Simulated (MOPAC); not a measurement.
# CH7BNO− (SMILES CO[BH2-]N): a chain of runs

We compute a structure relaxation (singlet CH7BNO−, AM1), then vibrational wavenumbers (singlet CH7BNO−, AM1), then energy and one-electron properties (singlet CH7BNO−, AM1), then the excited states (singlet CH7BNO−, INDO/S(14 orbitals)), then a single-point energy (triplet CH7BNO−, AM1), then a structure relaxation (triplet CH7BNO−, AM1) of CH7BNO. 

The results are computed with MOPAC 23.2.5.

6 further runs of the same task are left out: 1 that didn't finish, 5 set aside as unsound or not needed.

### Step 1. The structure to begin with

CH7BNO− has 11 atoms, charge -1, and is taken as a singlet. As SMILES, `CO[BH2-]N`. The shape is that of a GFN2-xTB optimisation. This is one conformer, not always the lowest. The run starts from this shape.

Bond lengths: C1–O2 1.364 Å, O2–B3 1.514 Å, B3–N4 1.546 Å, C1–H5 1.110 Å, C1–H6 1.103 Å, C1–H7 1.109 Å, B3–H8 1.262 Å, B3–H9 1.233 Å, N4–H10 1.016 Å, N4–H11 1.018 Å. Some angles: C1–O2–B3 113.3°, O2–B3–N4 106.9°, O2–C1–H5 112.5°, O2–C1–H6 109.5°, O2–C1–H7 112.6°, O2–B3–H8 108.4°, O2–B3–H9 110.7°, N4–B3–H8 112.3°, N4–B3–H9 110.2°, B3–N4–H10 107.3°.

### Step 2. A structure relaxation at AM1 (run 1)

Input file mol.mop:

```
CHARGE=-1 GNORM=0.5 CYCLES=300 AM1 AUX(PRECISION=6) T=10M THREADS=1
CH7BNO charge -1

C     -0.343550 +1     1.675620 +1    -0.081840 +1
O     -0.103830 +1     0.475800 +1    -0.684740 +1
B      0.024870 +1    -0.672410 +1     0.294110 +1
N      0.167020 +1    -1.963580 +1    -0.544070 +1
H      0.457490 +1     1.960110 +1     0.632480 +1
H     -0.409160 +1     2.466110 +1    -0.848800 +1
H     -1.289810 +1     1.681180 +1     0.496920 +1
H      1.032150 +1    -0.461840 +1     1.024720 +1
H     -0.972160 +1    -0.742320 +1     1.016630 +1
H      0.788170 +1    -1.753730 +1    -1.319840 +1
H      0.648800 +1    -2.664930 +1     0.014420 +1
```

On the command line:

```console
$ mopac mol.mop
```

mol.out:

```text
MOPAC v23.2.5
AM1 CALCULATION RESULTS
[...]
 *  GNORM      - EXIT WHEN GRADIENT NORM DROPS BELOW 0.500
[...]
           Empirical Formula: C H7 N O B  =    11 atoms
      MOLECULAR POINT GROUP   :   C1
[...]
 CYCLE:     1 TIME:   0.004 TIME LEFT: 10.00M  GRAD.:    76.585 HEAT: -100.1296
[...]
 CYCLE:    63 TIME:   0.004 TIME LEFT: 10.00M  GRAD.:     0.498 HEAT: -107.7337
[...]
     SCF FIELD WAS ACHIEVED
[...]
          FINAL HEAT OF FORMATION =       -107.73366 KCAL/MOL =    -450.75765 KJ/MOL
          COSMO AREA              =        105.42 SQUARE ANGSTROMS
          COSMO VOLUME            =         88.40 CUBIC ANGSTROMS
          GRADIENT NORM           =          0.49794          =       0.15013 PER ATOM
          IONIZATION POTENTIAL    =          3.746827 EV
          HOMO LUMO ENERGIES (EV) =         -3.747  8.888
          NO. OF FILLED LEVELS    =         13
          MOLECULAR WEIGHT        =         59.8824         POINT GROUP:  Cs
[...]
              NET ATOMIC CHARGES AND DIPOLE CONTRIBUTIONS
  ATOM NO.   TYPE          CHARGE      No. of ELECS.   s-Pop       p-Pop
    1          C           0.022594        3.9774     1.21733     2.76008
    2          O          -0.455479        6.4555     1.88501     4.57047
    3          B          -0.015680        3.0157     1.13982     1.87586
    4          N          -0.365605        5.3656     1.62339     3.74221
    5          H          -0.008951        1.0090     1.00895
    6          H          -0.006699        1.0067     1.00670
    7          H          -0.003574        1.0036     1.00357
    8          H          -0.161144        1.1611     1.16114
    9          H          -0.160059        1.1601     1.16006
   10          H           0.077493        0.9225     0.92251
   11          H           0.077103        0.9229     0.92290
 DIPOLE           X         Y         Z       TOTAL
 POINT-CHG.     0.165     1.403    -1.140     1.816
 HYBRID         0.068     0.999    -0.664     1.201
 SUM            0.233     2.402    -1.804     3.013
[...]
 * JOB ENDED NORMALLY *
[...]
```

It took 0.16 s on 1 thread of AMD EPYC 9R45 (Zen 5), shared host.

Steps, from the record of the run:

| step | energy from the first frame kept (eV) | largest force (eV/Å) |
| --- | --- | --- |
| 0 | 0.0000 | 1.7921 |
| 3 | -0.1350 | 0.3644 |
| 6 | -0.1453 | 0.4205 |
| 9 | -0.1536 | 0.2468 |
| 12 | -0.1572 | 0.1409 |
| 15 | -0.1595 | 0.0737 |
| 18 | -0.1606 | 0.0507 |
| 21 | -0.1634 | 0.2106 |
| 24 | -0.1786 | 0.1691 |
| 27 | -0.1944 | 0.6771 |
| 30 | -0.2160 | 0.4574 |
| 33 | -0.2584 | 0.3413 |
| 36 | -0.2897 | 0.1541 |
| 39 | -0.3087 | 0.0825 |
| 42 | -0.3181 | 0.0492 |
| 45 | -0.3200 | 0.0363 |
| 48 | -0.3208 | 0.0544 |
| 51 | -0.3226 | 0.0864 |
| 54 | -0.3267 | 0.0520 |
| 57 | -0.3293 | 0.0359 |
| 60 | -0.3297 | 0.0138 |
| 62 | -0.3297 | 0.0103 |

After the run. Bond lengths: C1–O2 1.380 Å, O2–B3 1.583 Å, B3–N4 1.477 Å, C1–H5 1.125 Å, C1–H6 1.125 Å, C1–H7 1.124 Å, B3–H8 1.219 Å, B3–H9 1.219 Å, N4–H10 0.999 Å, N4–H11 0.999 Å. Some angles: C1–O2–B3 110.8°, O2–B3–N4 108.2°, O2–C1–H5 112.1°, O2–C1–H6 107.7°, O2–C1–H7 112.3°, O2–B3–H8 105.6°, O2–B3–H9 105.3°, N4–B3–H8 112.8°, N4–B3–H9 112.8°, B3–N4–H10 106.6°.

### Step 3. Vibrational wavenumbers at AM1 (run 2)

Input file ch7bno.mop:

```
CHARGE=-1 PRECISE THERMO(200,400,100) FORCE AM1 AUX(PRECISION=6) T=10M THREADS=1
CH7BNO, AM1

C     -0.275848 1     1.656166 1    -0.076398 1
O      0.023063 1     0.459374 1    -0.695989 1
B     -0.080437 1    -0.743866 1     0.327069 1
N      0.315480 1    -1.981817 1    -0.373910 1
H      0.474675 1     1.919289 1     0.719535 1
H     -0.256953 1     2.461711 1    -0.861796 1
H     -1.293738 1     1.646633 1     0.401193 1
H      0.670884 1    -0.460305 1     1.244502 1
H     -1.244082 1    -0.757693 1     0.690617 1
H     -0.282424 1    -2.061770 1    -1.170678 1
H      1.239276 1    -1.828683 1    -0.723082 1
```

On the command line:

```console
$ mopac ch7bno.mop
```

ch7bno.out:

```text
MOPAC v23.2.5
AM1 CALCULATION RESULTS
[...]
           Empirical Formula: C H7 N O B  =    11 atoms
      MOLECULAR POINT GROUP   :   Cs
[...]
 DIPOLE           X         Y         Z       TOTAL
 POINT-CHG.    -8.701    -5.020     0.033    10.046
 HYBRID        -0.553    -1.066    -0.026     1.201
 SUM           -9.254    -6.086     0.007    11.076
          GRADIENT NORM =   0.49551
[...]
         ENERGY IS NOT MEANINGFULL. ZERO POINT ENERGY PRINTED
[...]
 FREQUENCY          -215.56         B  3 -- N  4         +19.9% (-99.9%)      0.0%
[...]
 FREQUENCY           230.12         C  1 -- H  6         +29.6% (244.1%)      0.5%
[...]
 FREQUENCY          3102.12         B  3 -- H  9         +49.6% ( 70.1%)     95.0%
[...]
 FREQUENCY          3108.30         B  3 -- H  8         +49.0% ( 72.1%)     97.0%
[...]
 FREQUENCY          3437.30         N  4 -- H 11         +49.6% ( 72.0%)     97.7%
[...]
 FREQUENCY          3487.06         N  4 -- H 10         +49.9% ( 69.5%)     98.6%
[...]
   TEMP. (K)   PARTITION FUNCTION   H.O.F.    ENTHALPY  HEAT CAPACITY ENTROPY
                                   KCAL/MOL   CAL/MOLE    CAL/K/MOL  CAL/K/MOL
 298.00  VIB.     0.5058D+01                  1611.1773    12.1897     8.6279
         ROT.     0.4281D+05                   888.2803     2.9808    24.1733
         INT.     0.2165D+06                  2499.4576    15.1705    32.8012
         TRA.     0.4480D+27                  1480.4672     4.9680    38.1872
         TOT.                     -107.734    3979.9248    20.1385    70.9884
 200.00  VIB.     0.2166D+01                   638.7614     7.7684     4.7293
         ROT.     0.2354D+05                   596.1613     2.9808    22.9846
[...]
           FORCE CONSTANT IN CARTESIAN COORDINATES (Millidynes/A)
    ATOM   CHEMICAL       X               Y               Z
   NUMBER   SYMBOL  FORCE CONSTANT  FORCE CONSTANT  FORCE CONSTANT
      1       C       10.112074        8.099410        7.404705
      2       O        9.948600        3.679095        1.100414
      3       B        7.328967        4.342048        8.239533
      4       N        6.654839        5.382863        9.067571
      5       H        1.476619        1.456320        3.400056
      6       H        1.423746        4.659111        0.667810
      7       H        1.328004        1.380560        3.624430
      8       H        1.392445        1.596544        3.604160
      9       H        1.241214        1.506937        3.844997
     10       H        1.370384        2.188322        4.638601
[...]
 * JOB ENDED NORMALLY *
[...]
```

Wall time 0.18 s (1 thread of AMD EPYC 9R45 (Zen 5), shared host).

### Step 4. Energy and one-electron properties at AM1 (run 3)

Input file mol.mop:

```
1SCF DENSITY CHARGE=-1 DISP DISP AM1 AUX(PRECISION=6) THREADS=1
CH7BNO charge -1

C     -0.275848 1     1.656166 1    -0.076398 1
O      0.023063 1     0.459374 1    -0.695989 1
B     -0.080437 1    -0.743866 1     0.327069 1
N      0.315480 1    -1.981817 1    -0.373910 1
H      0.474675 1     1.919289 1     0.719535 1
H     -0.256953 1     2.461711 1    -0.861796 1
H     -1.293738 1     1.646633 1     0.401193 1
H      0.670884 1    -0.460305 1     1.244502 1
H     -1.244082 1    -0.757693 1     0.690617 1
H     -0.282424 1    -2.061770 1    -1.170678 1
H      1.239276 1    -1.828683 1    -0.723082 1
```

On the command line:

```console
$ mopac mol.mop
```

mol.out:

```text
MOPAC v23.2.5
AM1 CALCULATION RESULTS
[...]
           Empirical Formula: C H7 N O B  =    11 atoms
      MOLECULAR POINT GROUP   :   Cs
[...]
     SCF FIELD WAS ACHIEVED
[...]
                              SUM =       -107.73366 KCAL/MOL = FINAL HEAT OF FORMATION
          TOTAL ENERGY            =       -824.08045 EV
          ELECTRONIC ENERGY       =      -2466.09253 EV
          CORE-CORE REPULSION     =       1642.01208 EV
          COSMO AREA              =        105.42 SQUARE ANGSTROMS
          COSMO VOLUME            =         88.40 CUBIC ANGSTROMS
          IONIZATION POTENTIAL    =          3.746799 EV
          HOMO LUMO ENERGIES (EV) =         -3.747  8.888
          NO. OF FILLED LEVELS    =         13
          MOLECULAR WEIGHT        =         59.8824         POINT GROUP:  Cs
[...]
              NET ATOMIC CHARGES AND DIPOLE CONTRIBUTIONS
  ATOM NO.   TYPE          CHARGE      No. of ELECS.   s-Pop       p-Pop
    1          C           0.022564        3.9774     1.21733     2.76011
    2          O          -0.455459        6.4555     1.88501     4.57045
    3          B          -0.015737        3.0157     1.13982     1.87591
    4          N          -0.365598        5.3656     1.62338     3.74222
    5          H          -0.008940        1.0089     1.00894
    6          H          -0.006691        1.0067     1.00669
    7          H          -0.003565        1.0036     1.00356
    8          H          -0.161129        1.1611     1.16113
    9          H          -0.160046        1.1600     1.16005
   10          H           0.077496        0.9225     0.92250
   11          H           0.077106        0.9229     0.92289
 DIPOLE           X         Y         Z       TOTAL
 POINT-CHG.     0.165     1.403    -1.140     1.816
 HYBRID         0.068     0.999    -0.664     1.201
 SUM            0.233     2.402    -1.804     3.013
[...]
 * JOB ENDED NORMALLY *
[...]
```

Run time: 0.04 s. Hardware: 1 thread of AMD EPYC 9R45 (Zen 5), shared host.

Atomic charges (e):

| atom | program's own |
| --- | --- |
| C1 | +0.023 |
| O2 | -0.455 |
| B3 | -0.016 |
| N4 | -0.366 |
| H5 | -0.009 |
| H6 | -0.007 |
| H7 | -0.004 |
| H8 | -0.161 |
| H9 | -0.160 |
| H10 | +0.077 |
| H11 | +0.077 |

(Continued in part 2 of 2.)
